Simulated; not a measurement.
# LaGaH5: from a guess to a relaxed structure, part 3 of 3

Where does this trial cell of LaGaH5 go when cell and atoms are let free?

DFT PBE, scalar-relativistic, plane waves, PAW.

**4. Full relaxation**

The end of the coarse run is made exact in the group found at a tolerance of 0.06 Å and reduced to its primitive cell.

Input file input.yaml:

```yaml
crystal:
  lattice:
    - [3.7019059949, 0.0, 0.0]
    - [0.0, 3.7019059949, 0.0]
    - [0.0, 0.0, 6.096465757]
  atoms:
    - { symbol: La, position: [0.0, 0.0, 0.5] }
    - { symbol: Ga, position: [0.0, 0.0, 0.0] }
    - { symbol: H, position: [0.5, 0.5, 0.0] }
    - { symbol: H, position: [0.0, 0.5, 0.2550928836] }
    - { symbol: H, position: [0.5, 0.0, 0.2550928836] }
    - { symbol: H, position: [0.0, 0.5, 0.7449071164] }
    - { symbol: H, position: [0.5, 0.0, 0.7449071164] }
basis:
  ecutwfc: 420
kpoints:
  mp_grid: { grid: [10, 10, 6] }
hamiltonian:
  xc: pbe
scf:
  occupations: { method: gaussian, width: 0.1 }
output:
  forces: true
  stress: true
  eigenvalues: true
  write_density: true
  write_potential: true
  elf: true
  volumetric_format: npy
relax:
  adjacent_minimum: "off"
  f_tol: 0.01
  max_steps: 80
  cell: { stress_tol: 0.05 }
```

The run is started by

```bash
dft run input.yaml --threads 1 --pin off --max-ram 2048MiB --backend cpu --events-out ev --progress --plain --runs-dir out
```

What it wrote:

```text
Warning: RAYON_NUM_THREADS=1 ignored (pool sized by the plan → 1); use --threads N
[... 10 set-up lines as earlier in the session ...]
Crystal: 7 atoms, lattice volume = 83.547 Å³
Basis set: ecut = 420 eV, 1629 PW (Γ), exchange–correlation on 50×50×90 points (8 copies of the dense FFT grid, shifted against one another)
Bands: 22, of which v1, the nominal top of the filled ones, is band 15 counted from 1 (14 counted from 0)
[... 2 set-up lines as earlier in the session ...]
k-points: 84 of 600
[... 10 set-up lines as earlier in the session ...]
SCF iter   1: F=—  HF=-10110.014476 eV  |F-HF|=—  |Δ(HF+E_count)|=         —  Δρ=5.58e-3  dr2=7.61e-2  ethr=1.77e-3  ⟨swp⟩=4.8  Hψ=7168  notcnv=0
preconditioner: auto → Kerker (q_TF=auto, 2.287 Å⁻¹)  [metal: Δε(μ)=0.021 eV  Ē_g=12.594 eV  σ=0.100 eV  W_gap=0.12  n_scr=16 (ndim 8)  ℏωp=21.1 eV  f_vac=0.000  D(μ)=2.43/eV (n_scr^D=16)]
SCF iter   2: F=—  HF=-10110.006801 eV  |F-HF|=—  |Δ(HF+E_count)|=   7.67e-3  Δρ=3.62e-3  dr2=3.62e-2  ethr=2.63e-4  ⟨swp⟩=1.0  Hψ=2521  notcnv=0  defer=1
SCF iter   3: F=—  HF=-10110.004655 eV  |F-HF|=—  |Δ(HF+E_count)|=   2.15e-3  Δρ=1.82e-3  dr2=4.80e-3  ethr=1.25e-4  ⟨swp⟩=2.7  Hψ=2642  notcnv=0  defer=1
SCF iter   4: F=—  HF=-10110.003716 eV  |F-HF|=—  |Δ(HF+E_count)|=   9.39e-4  Δρ=7.20e-4  dr2=8.51e-4  ethr=1.66e-5  ⟨swp⟩=2.0  Hψ=2493  notcnv=0  defer=1
SCF iter   5: F=—  HF=-10110.004079 eV  |F-HF|=—  |Δ(HF+E_count)|=   3.63e-4  Δρ=2.73e-4  dr2=1.22e-4  ethr=2.94e-6  ⟨swp⟩=2.0  Hψ=2613  notcnv=0  defer=1
SCF iter   6: F=—  HF=-10110.004212 eV  |F-HF|=—  |Δ(HF+E_count)|=   1.33e-4  Δρ=6.75e-5  dr2=4.45e-6  ethr=4.19e-7  ⟨swp⟩=2.0  Hψ=2862  notcnv=0  defer=1
SCF iter   7: F=—  HF=-10110.004250 eV  |F-HF|=—  |Δ(HF+E_count)|=   3.83e-5  Δρ=1.75e-5  dr2=2.89e-7  ethr=1.54e-8  ⟨swp⟩=2.0  Hψ=2963  notcnv=0  defer=9
SCF iter   8: F=-10110.004250 eV  HF=-10110.004250 eV  |F-HF|=7.53e-10  |Δ(HF+E_count)|=   3.41e-7  Δρ=4.87e-6  dr2=2.35e-8  ethr=3.45e-10  ⟨swp⟩=12.6  Hψ=13632  notcnv=0
SCF 1 converged in 8 iterations: F = -10110.004250 eV  dr2 = 2.35e-8
relax step   1: F+E_penalty+E_count = -10110.00425035 eV  Δ(F+E_penalty+E_count) = +0.000e0 eV  max|allowed force component| = 1.646e-2 eV/Å  Δτ_max = 0.0000 Å  P = +0.337 GPa  Ω = 83.547 Å³  (8 SCF iters, dr2 threshold 1.00e-7 eV, accepted)
Crystal: 7 atoms, lattice volume = 84.832 Å³
Basis set: ecut = 420 eV, 1661 PW (Γ), exchange–correlation on 50×50×90 points (8 copies of the dense FFT grid, shifted against one another)
[... 2 set-up lines as earlier in the session ...]
iter 1 solved again at ethr=7.73e-5 eV; its pass at ethr=3.10e-3 eV (dr2=2.24e-2 eV) is discarded
SCF iter   1: F=—  HF=-10110.011200 eV  |F-HF|=—  |Δ(HF+E_count)|=         —  Δρ=2.68e-3  dr2=2.26e-2  ethr=7.73e-5  ⟨swp⟩=1.0  Hψ=11342  notcnv=0
preconditioner: auto → Kerker (q_TF=auto, 2.281 Å⁻¹)  [metal: Δε(μ)=0.009 eV  Ē_g=12.454 eV  σ=0.100 eV  W_gap=0.05  n_scr=16 (ndim 8)  ℏωp=20.9 eV  f_vac=0.008  D(μ)=2.34/eV (n_scr^D=16)]
SCF iter   2: F=—  HF=-10110.008191 eV  |F-HF|=—  |Δ(HF+E_count)|=   3.01e-3  Δρ=1.56e-3  dr2=7.47e-3  ethr=7.73e-5  ⟨swp⟩=1.4  Hψ=1891  notcnv=0
SCF iter   3: F=—  HF=-10110.006816 eV  |F-HF|=—  |Δ(HF+E_count)|=   1.38e-3  Δρ=5.84e-4  dr2=3.91e-4  ethr=2.58e-5  ⟨swp⟩=2.9  Hψ=2795  notcnv=0
SCF iter   4: F=—  HF=-10110.006695 eV  |F-HF|=—  |Δ(HF+E_count)|=   1.20e-4  Δρ=1.64e-4  dr2=2.52e-5  ethr=1.35e-6  ⟨swp⟩=2.0  Hψ=2698  notcnv=0
SCF iter   5: F=—  HF=-10110.006698 eV  |F-HF|=—  |Δ(HF+E_count)|=   2.33e-6  Δρ=7.35e-5  dr2=3.63e-6  ethr=8.69e-8  ⟨swp⟩=2.0  Hψ=2994  notcnv=0
SCF iter   6: F=-10110.006703 eV  HF=-10110.006703 eV  |F-HF|=1.75e-7  |Δ(HF+E_count)|=   5.48e-6  Δρ=1.21e-5  dr2=1.86e-7  ethr=2.41e-9  ⟨swp⟩=11.3  Hψ=14918  notcnv=0
the search or the solves at the SCF's close seem to have found levels that the self-consistency loop had missed (the run counts 2). By its estimate they hold under 1e-12 electrons; where the run keeps them, the occupations were computed again with them
SCF 2 converged in 6 iterations: F = -10110.006703 eV  dr2 = 1.86e-7
  Residual-converged pass: ⟨swp⟩=1.1  Hψ=2189  notcnv=0  max |occ|·‖R‖ = 7.0e-9 eV (tolerance 1.0e-8 eV)  dr2=1.86e-7  dr2_onsite=1.29e-8  max |Δocc| = 8.0e-10
relax step   2: F+E_penalty+E_count = -10110.00670320 eV  Δ(F+E_penalty+E_count) = -2.453e-3 eV  max|allowed force component| = 1.706e-2 eV/Å  Δτ_max = 0.0172 Å  P = -0.363 GPa  Ω = 84.832 Å³  energy of the carried Pulay correction = -9.149e-4 eV  (6 SCF iters, dr2 threshold 7.00e-7 eV, accepted)
Crystal: 7 atoms, lattice volume = 84.125 Å³
Basis set: ecut = 420 eV, 1653 PW (Γ), exchange–correlation on 50×50×90 points (8 copies of the dense FFT grid, shifted against one another)
iter 1 solved again at ethr=1.76e-5 eV; its pass at ethr=3.10e-3 eV (dr2=5.10e-3 eV) is discarded
SCF iter   1: F=—  HF=-10110.008560 eV  |F-HF|=—  |Δ(HF+E_count)|=         —  Δρ=1.28e-3  dr2=5.14e-3  ethr=1.76e-5  ⟨swp⟩=1.1  Hψ=9242  notcnv=0
preconditioner: auto → Kerker (q_TF=auto, 2.285 Å⁻¹)  [metal: Δε(μ)=0.015 eV  Ē_g=12.369 eV  σ=0.100 eV  W_gap=0.08  n_scr=16 (ndim 8)  ℏωp=21.0 eV  f_vac=0.004  D(μ)=2.37/eV (n_scr^D=16)]
SCF iter   2: F=—  HF=-10110.007835 eV  |F-HF|=—  |Δ(HF+E_count)|=   7.24e-4  Δρ=6.50e-4  dr2=1.44e-3  ethr=1.76e-5  ⟨swp⟩=1.0  Hψ=1849  notcnv=0
SCF iter   3: F=—  HF=-10110.007547 eV  |F-HF|=—  |Δ(HF+E_count)|=   2.89e-4  Δρ=1.74e-4  dr2=7.68e-5  ethr=4.95e-6  ⟨swp⟩=2.0  Hψ=2153  notcnv=0
SCF iter   4: F=—  HF=-10110.007590 eV  |F-HF|=—  |Δ(HF+E_count)|=   4.33e-5  Δρ=8.31e-5  dr2=4.49e-6  ethr=2.65e-7  ⟨swp⟩=2.0  Hψ=2721  notcnv=0
SCF iter   5: F=—  HF=-10110.007585 eV  |F-HF|=—  |Δ(HF+E_count)|=   4.53e-6  Δρ=3.53e-5  dr2=9.00e-7  ethr=1.55e-8  ⟨swp⟩=2.0  Hψ=2929  notcnv=0
SCF iter   6: F=-10110.007586 eV  HF=-10110.007586 eV  |F-HF|=6.33e-8  |Δ(HF+E_count)|=   9.90e-7  Δρ=7.07e-6  dr2=7.88e-8  ethr=1.23e-9  ⟨swp⟩=10.0  Hψ=13466  notcnv=0
SCF 3 converged in 6 iterations: F = -10110.007586 eV  dr2 = 7.88e-8
relax step   3: F+E_penalty+E_count = -10110.00758638 eV  Δ(F+E_penalty+E_count) = -8.832e-4 eV  max|allowed force component| = 2.130e-2 eV/Å  Δτ_max = 0.0087 Å  P = +0.172 GPa  Ω = 84.125 Å³  energy of the carried Pulay correction = -4.135e-4 eV  (6 SCF iters, dr2 threshold 3.56e-7 eV, accepted)
Crystal: 7 atoms, lattice volume = 84.188 Å³
iter 1 solved again at ethr=1.27e-6 eV; its pass at ethr=3.10e-3 eV (dr2=3.69e-4 eV) is discarded
SCF iter   1: F=—  HF=-10110.008030 eV  |F-HF|=—  |Δ(HF+E_count)|=         —  Δρ=4.39e-4  dr2=3.72e-4  ethr=1.27e-6  ⟨swp⟩=2.1  Hψ=10393  notcnv=0
preconditioner: auto → Kerker (q_TF=auto, 2.284 Å⁻¹)  [metal: Δε(μ)=0.010 eV  Ē_g=12.405 eV  σ=0.100 eV  W_gap=0.06  n_scr=16 (ndim 8)  ℏωp=21.0 eV  f_vac=0.004  D(μ)=2.40/eV (n_scr^D=16)]
SCF iter   2: F=—  HF=-10110.008030 eV  |F-HF|=—  |Δ(HF+E_count)|=   3.27e-7  Δρ=2.20e-4  dr2=9.04e-5  ethr=1.27e-6  ⟨swp⟩=1.2  Hψ=1867  notcnv=0
SCF iter   3: F=—  HF=-10110.008014 eV  |F-HF|=—  |Δ(HF+E_count)|=   1.65e-5  Δρ=6.37e-5  dr2=7.71e-6  ethr=3.12e-7  ⟨swp⟩=2.2  Hψ=2235  notcnv=0
SCF iter   4: F=—  HF=-10110.008013 eV  |F-HF|=—  |Δ(HF+E_count)|=   1.16e-6  Δρ=3.34e-5  dr2=8.07e-7  ethr=2.66e-8  ⟨swp⟩=2.0  Hψ=2804  notcnv=0
SCF iter   5: F=-10110.008012 eV  HF=-10110.008012 eV  |F-HF|=4.02e-8  |Δ(HF+E_count)|=   8.87e-7  Δρ=1.28e-5  dr2=1.02e-7  ethr=1.76e-9  ⟨swp⟩=9.3  Hψ=14832  notcnv=0
SCF 4 converged in 5 iterations: F = -10110.008012 eV  dr2 = 1.02e-7
relax step   4: F+E_penalty+E_count = -10110.00801177 eV  Δ(F+E_penalty+E_count) = -4.254e-4 eV  max|allowed force component| = 1.467e-3 eV/Å  Δτ_max = 0.0049 Å  P = -0.016 GPa  Ω = 84.188 Å³  energy of the carried Pulay correction = -4.585e-4 eV  (5 SCF iters, dr2 threshold 5.10e-7 eV, accepted)
Crystal: 7 atoms, lattice volume = 84.133 Å³
iter 1 solved again at ethr=1.11e-7 eV; its pass at ethr=3.10e-3 eV (dr2=3.22e-5 eV) is discarded
SCF iter   1: F=—  HF=-10110.008039 eV  |F-HF|=—  |Δ(HF+E_count)|=         —  Δρ=1.61e-4  dr2=3.35e-5  ethr=1.11e-7  ⟨swp⟩=2.1  Hψ=10054  notcnv=0
preconditioner: auto → Kerker (q_TF=auto, 2.285 Å⁻¹)  [metal: Δε(μ)=0.010 eV  Ē_g=12.399 eV  σ=0.100 eV  W_gap=0.06  n_scr=16 (ndim 8)  ℏωp=21.0 eV  f_vac=0.004  D(μ)=2.39/eV (n_scr^D=16)]
SCF iter   2: F=—  HF=-10110.008081 eV  |F-HF|=—  |Δ(HF+E_count)|=   4.27e-5  Δρ=9.61e-5  dr2=1.26e-5  ethr=1.11e-7  ⟨swp⟩=1.0  Hψ=1848  notcnv=0
SCF iter   3: F=—  HF=-10110.008080 eV  |F-HF|=—  |Δ(HF+E_count)|=   1.39e-6  Δρ=1.41e-5  dr2=2.00e-7  ethr=4.36e-8  ⟨swp⟩=2.0  Hψ=2260  notcnv=0
SCF iter   4: F=—  HF=-10110.008079 eV  |F-HF|=—  |Δ(HF+E_count)|=   7.09e-7  Δρ=1.07e-5  dr2=7.42e-8  ethr=6.91e-10  ⟨swp⟩=2.1  Hψ=2997  notcnv=0
SCF iter   5: F=-10110.008079 eV  HF=-10110.008079 eV  |F-HF|=2.72e-9  |Δ(HF+E_count)|=   1.59e-9  Δρ=3.74e-6  dr2=7.43e-9  ethr=3.96e-11  ⟨swp⟩=6.5  Hψ=11186  notcnv=0
SCF 5 converged in 5 iterations: F = -10110.008079 eV  dr2 = 7.43e-9
relax step   5: F+E_penalty+E_count = -10110.00807923 eV  Δ(F+E_penalty+E_count) = -6.747e-5 eV  max|allowed force component| = 8.234e-4 eV/Å  Δτ_max = 0.0020 Å  P = -0.008 GPa  Ω = 84.133 Å³  energy of the carried Pulay correction = -4.192e-4 eV  (5 SCF iters, dr2 threshold 1.15e-8 eV, accepted)
[... 1 set-up line as earlier in the session ...]
iter 1 solved again at ethr=3.63e-8 eV; its pass at ethr=3.10e-3 eV (dr2=1.05e-5 eV) is discarded
SCF iter   1: F=—  HF=-10110.007590 eV  |F-HF|=—  |Δ(HF+E_count)|=         —  Δρ=2.45e-4  dr2=1.33e-6  ethr=3.63e-8  ⟨swp⟩=3.5  Hψ=12624  notcnv=0
preconditioner: auto → Kerker (q_TF=auto, 2.285 Å⁻¹)  [metal: Δε(μ)=0.010 eV  Ē_g=12.398 eV  σ=0.100 eV  W_gap=0.06  n_scr=16 (ndim 8)  ℏωp=21.0 eV  f_vac=0.004  D(μ)=2.39/eV (n_scr^D=16)]
SCF iter   2: F=—  HF=-10110.008336 eV  |F-HF|=—  |Δ(HF+E_count)|=   7.46e-4  Δρ=1.24e-4  dr2=2.97e-7  ethr=4.60e-9  ⟨swp⟩=2.0  Hψ=2610  notcnv=0
SCF iter   3: F=—  HF=-10110.008534 eV  |F-HF|=—  |Δ(HF+E_count)|=   1.97e-4  Δρ=1.04e-5  dr2=6.00e-9  ethr=1.02e-9  ⟨swp⟩=2.0  Hψ=2308  notcnv=0
SCF iter   4: F=—  HF=-10110.008535 eV  |F-HF|=—  |Δ(HF+E_count)|=   1.30e-6  Δρ=9.63e-7  dr2=6.06e-10  ethr=2.07e-11  ⟨swp⟩=2.0  Hψ=2981  notcnv=0
SCF iter   5: F=—  HF=-10110.008535 eV  |F-HF|=—  |Δ(HF+E_count)|=  3.13e-10  Δρ=3.95e-7  dr2=1.07e-10  ethr=1.00e-12  ⟨swp⟩=6.1  Hψ=8212  notcnv=0
SCF iter   6: F=-10110.008535 eV  HF=-10110.008535 eV  |F-HF|=6.73e-11  |Δ(HF+E_count)|=  2.00e-10  Δρ=1.64e-7  dr2=3.73e-11  ethr=1.00e-12  ⟨swp⟩=5.5  Hψ=7172  notcnv=0
SCF 6 converged in 6 iterations: F = -10110.008535 eV  dr2 = 3.73e-11
relax step   6: F+E_penalty+E_count = -10110.00853490 eV  Δ(F+E_penalty+E_count) = -4.557e-4 eV  max|allowed force component| = 7.659e-4 eV/Å  Δτ_max = 0.0000 Å  P = -0.005 GPa  Ω = 84.133 Å³  stress off target by 2.83e-2 GPa  SCF on the basis re-selected at this cell (its energy is not comparable with the rows above)  (6 SCF iters)
basis re-selected at this cell: Δ(F+E_penalty+E_count) = -4.557e-4 eV, ΔP = +0.003 GPa vs the last step (what re-selecting the basis moved, of the pressure what is left beyond the Pulay correction that the steps carried, after the strain that the cell walked since its last selection, with what the two solves' SCF thresholds leave and, on support functions, any second-order correction that the steps lacked; it is no measure of the basis error at this ecutwfc). This SCF's stress stands 2.83e-2 GPa from its target on what of the cell is left free (relax.cell.stress_tol is 5.00e-2 GPa) and its largest allowed force component is 7.66e-4 eV/Å (relax.f_tol is 1.00e-2 eV/Å): within both
SCF converged after 6 iterations
Free energy (F): -10110.008535 eV
Harris-Foulkes:  -10110.008535 eV  (|F-HF|=6.73e-11)
Internal energy: -10109.996562 eV  (E = F + TS)
E sigma→0 (E₀):  -10110.002549 eV
Entropy (-TS):   -0.011973 eV (-1.710 meV/atom)
Fermi energy:    5.993457 eV
--- Per-component energies (eV) ---
  E_band       = -159.565879
  E_kinetic    = 369.326437
  E_local      = -2682.886828  (includes V_loc(G=0)·N_el)
  E_nonlocal   = 524.613036
  E_hartree    = 1180.511880
  E_xc         = -251.193906
  E_vxc        = -260.401574  (∫ρ·V_xc dr)
  E_paw        = -7403.898053  (= ΣΔE_a)
  E_vpaw       = -471.235147  (= ΣTr[D̂ρ^β])
  E_aug_tail   = -0.005634  (compensation charges beyond the density's cutoff)
  E_ewald      = -1846.463494
  E_smearing   = -0.011973  (= −TS)
  E_closure    = 0.000000  (closes the sum)
  Σ components = -10110.008535   (vs F -10110.008535, Δ=0.00e0)
--- Forces (eV/Å), atoms counted from 1 ---
  atom   1  La     0.00000000     0.00000000     0.00000000
  atom   2  Ga    -0.00000000     0.00000000     0.00000000
  atom   3  H      0.00000000    -0.00000000     0.00000000
  atom   4  H      0.00000000     0.00000000    -0.00076591
  atom   5  H     -0.00000000     0.00000000    -0.00076591
  atom   6  H      0.00000000     0.00000000     0.00076591
  atom   7  H     -0.00000000     0.00000000     0.00076591
  max |Σ_I F_I| component: 2.17e-19 eV/Å
--- Stress (GPa, compression-positive) ---
        0.006356       0.000000       0.000000
        0.000000       0.006356       0.000000
        0.000000       0.000000      -0.028272
  P = ⅓ Tr σ = -0.0052 GPa (-0.052 kbar)
--- Band table (eV; the first three rows and the last of 84) ---
  k-point 0: bands = ["-25.9113", "-9.9579", "-9.2750", "-9.2750", "-8.4028", "-8.3385", "-8.3385", "-8.3320", "-8.2847", "-1.9783", "2.9368", "3.4254", "4.0826", "5.5871", "6.6179", "8.3612", "8.7184", "8.7184", "8.8737", "8.8737", "9.0762", "9.5738"]
  k-point 1: bands = ["-25.9111", "-9.9915", "-9.2772", "-9.2772", "-8.3744", "-8.3355", "-8.3355", "-8.3320", "-8.2847", "-1.8132", "2.3011", "3.4588", "4.6126", "5.4993", "6.7514", "8.0262", "8.6663", "8.6663", "8.8658", "8.8658", "9.0760", "9.2682"]
  k-point 2: bands = ["-25.9107", "-10.0546", "-9.2815", "-9.2815", "-8.3320", "-8.3296", "-8.3296", "-8.3218", "-8.2847", "-1.3931", "1.3720", "3.5326", "5.3226", "5.3606", "6.9727", "7.2872", "8.4989", "8.4989", "8.8523", "8.8523", "9.0574", "9.0574"]
  k-point 83: bands = ["-25.7615", "-10.0767", "-10.0767", "-9.7513", "-8.3449", "-8.3449", "-8.3150", "-8.2730", "-8.2430", "1.9760", "1.9760", "2.7813", "4.4703", "4.8815", "4.8815", "5.9099", "6.1604", "8.7673", "8.7673", "8.7948", "9.1167", "9.1489"]
--- Relaxed structure (5 steps of the walk, 5 accepted, 1 SCFs on fresh bases) ---
  F+E_penalty+E_count = -10110.00853490 eV   max|allowed force component| = 7.659e-4 eV/Å   (the final SCF, on the basis selected at the relaxed cell)
  cell:  # Å, volume = 84.1332 Å³
    - [3.7312346530966534, 6.523533437454219e-34, 0.0]
    - [8.154416796817773e-34, 3.7312346530966534, 0.0]
    - [0.0, 0.0, 6.043131396633798]
  atoms:
    - { symbol: La, position: [1.7215981506309957e-34, -4.645121485682281e-37, 0.49999999999999994] }
    - { symbol: Ga, position: [-3.5941627495466654e-35, 6.851554191381365e-36, 0.0] }
    - { symbol: H, position: [0.49999999999999994, 0.49999999999999994, 0.0] }
    - { symbol: H, position: [-3.838031627544984e-35, 0.49999999999999994, 0.25256231733507584] }
    - { symbol: H, position: [0.49999999999999994, -2.9032009285514213e-36, 0.25256231733507584] }
    - { symbol: H, position: [-3.4315834975477847e-35, 0.49999999999999994, 0.747437682664924] }
    - { symbol: H, position: [0.49999999999999994, -2.9032009285514213e-36, 0.747437682664924] }
```

Wall time 67 s (1 thread of Intel Xeon Platinum 8259CL at 2.50GHz (Skylake/Cascade Lake), shared host); peak memory 0.53 GiB.

Step by step:

```
step  E - E(step 1) (eV/cell)  largest force component (eV/Å)  pressure (GPa)  volume (Å³)
   1                   0.0000                          0.0165            0.34        83.55
   2                  -0.0025                          0.0171           -0.36        84.83
   3                  -0.0033                          0.0213            0.17        84.13
   4                  -0.0038                          0.0015           -0.02        84.19
   5                  -0.0038                          0.0008           -0.01        84.13
   6                  -0.0043                          0.0008           -0.01        84.13
```

Step 1 is the start. Step 6 repeats the geometry before it on a plane-wave basis chosen anew for that cell, so its energy need not be comparable with the rows above.

|  | before | after | change |
| --- | --- | --- | --- |
| a (Å) | 3.702 | 3.731 | +0.8 % |
| b (Å) | 3.702 | 3.731 | +0.8 % |
| c (Å) | 6.096 | 6.043 | -0.9 % |
| volume (Å³/atom) | 11.94 | 12.02 | +0.7 % |
| shortest distance (Å) | 2.378 | 2.391 | +0.5 % |
| space group (0.01 Å) | P4/mmm | P4/mmm | same |

The run keeps the 16 symmetry operations of the start, so it could not have lowered the symmetry.

Density in a lattice plane of the grid's cell (edges 3.73 and 6.04 Å, at 0.000 of the third edge), which holds La and Ga and H.

Ten even steps from '0' (0.06 e/Å³) to '9' (52.03 e/Å³):
```
42000000000002
00000000000000
00000000000000
00000000000000
00000000000000
00000000000000
00000000000000
00000000000000
00000000000000
00000000000000
00000000000000
00000000000000
00000000000000
00000000000000
00000000000000
00000000000000
00000000000000
00000000000000
42000000000002
94000000000004
```
Columns run along the first of these edges and rows up along the second, over one cell in 14 and 20 even steps from the bottom left corner. Atoms in the plane (fractional): La at (0.00, 0.50), Ga at (1.00, 0.00), H at (0.50, 0.25), H at (0.50, 0.75).

ELF in the same plane.

Ten even steps from '0' (0.02) to '9' (1.00):
```
00122100012210
12222233322222
33223588853223
22225899985222
11115999995111
43214899984123
87642599952467
77874256524787
13786212126873
01686211126861
13786212126873
77874256524787
87642599952467
43214899984123
11115999995111
22225899985222
33223588853223
12222233322222
00122100012210
50122100012210
```
Columns run along the first of these edges and rows up along the second, over one cell in 14 and 20 even steps from the bottom left corner. Atoms in the plane (fractional): La at (0.00, 0.50), Ga at (1.00, 0.00), H at (0.50, 0.25), H at (0.50, 0.75).

Both are smooth fields of the valence electrons: close to the nuclei they are not physical.

Maxima of ELF outside the ion cores: 1.00 at H.

**5. The same system, input altered**

input.yaml, as its differences from that of step 4:

```diff
@@ -21,10 +21,7 @@
   occupations: { method: gaussian, width: 0.1 }
+  max_iter: 60
 output:
   forces: true
+  eigenvalues: true
   stress: true
-  eigenvalues: true
-  write_density: true
-  write_potential: true
-  elf: true
-  volumetric_format: npy
 relax:
@@ -34 +31,2 @@
   cell: { stress_tol: 0.05 }
+ecutwfc: 60
```

The run is started by

```bash
dft run input.yaml --threads 1 --pin off --max-ram 2048MiB --backend cpu --events-out ev --progress --plain --runs-dir out
```

What it wrote:

```text
Error: YAML parse error: error: line 32 column 1: unknown field `ecutwfc`, expected one of crystal, accuracy, basis, kpoints, hamiltonian, magnetization, projection, total_charge, correlation, batch, efield, external_charges, scf, relax, neb, saddle, md, ramp, phonons, dielectric, real_time, elastic, magnetic_configurations, gw, evaluate, workflow, output, checkpoint, execution
  --> <input>:32:1
   |
30 |   max_steps: 80
31 |   cell: { stress_tol: 0.05 }
32 | ecutwfc: 60
   | ^ unknown field `ecutwfc`, expected one of crystal, accuracy, basis, kpoints, hamiltonian, magnetization, projection, total_charge, correlation, batch, efield, external_charges, scf, relax, neb, saddle, md, ramp, phonons, dielectric, real_time, elastic, magnetic_configurations, gw, evaluate, workflow, output, checkpoint, execution
```

Wall time 0.03 s (1 thread of Intel Xeon Platinum 8259CL at 2.50GHz (Skylake/Cascade Lake), shared host); peak memory 0.031 GiB.

**6. Why it ended so**

Nothing was computed: the input was turned down at the start. Its message: «line 32 column 1: unknown field `ecutwfc`, expected one of crystal, accuracy, basis, kpoints, hamiltonian, magnetization, ...»

Look at the input: ecutwfc is 60. A setting was typed under another program's name, or in the wrong section.

Remedy: delete ecutwfc.

**7. Outcome**

This closing draws on all 3 parts. Changes of volume or cell count from the first structure of part 1.

| quantity | value |
| --- | --- |
| symmetry at the end (tolerance 0.05 Å) | space group P4/mmm (No. 123) |
| conventional cell | a = 3.731 Å, b = 3.731 Å, c = 6.043 Å, α = 90.00°, β = 90.00°, γ = 90.00° |
| volume | 12.02 Å³/atom |
| energy over the elements (uncorrected; H, N, O, F and Cl as molecules) | +0.35 eV/atom |
| gap on the mesh | none (metal) |

In words: The space group P4/mmm (No. 123) is kept, and the volume per atom grows by 1.3 % from the first guess. The formation energy is positive, so the separate elements lie lower. No finished test with a distortion of lower symmetry is shown, so the end may be a saddle point. Spin-orbit coupling is left out for La.
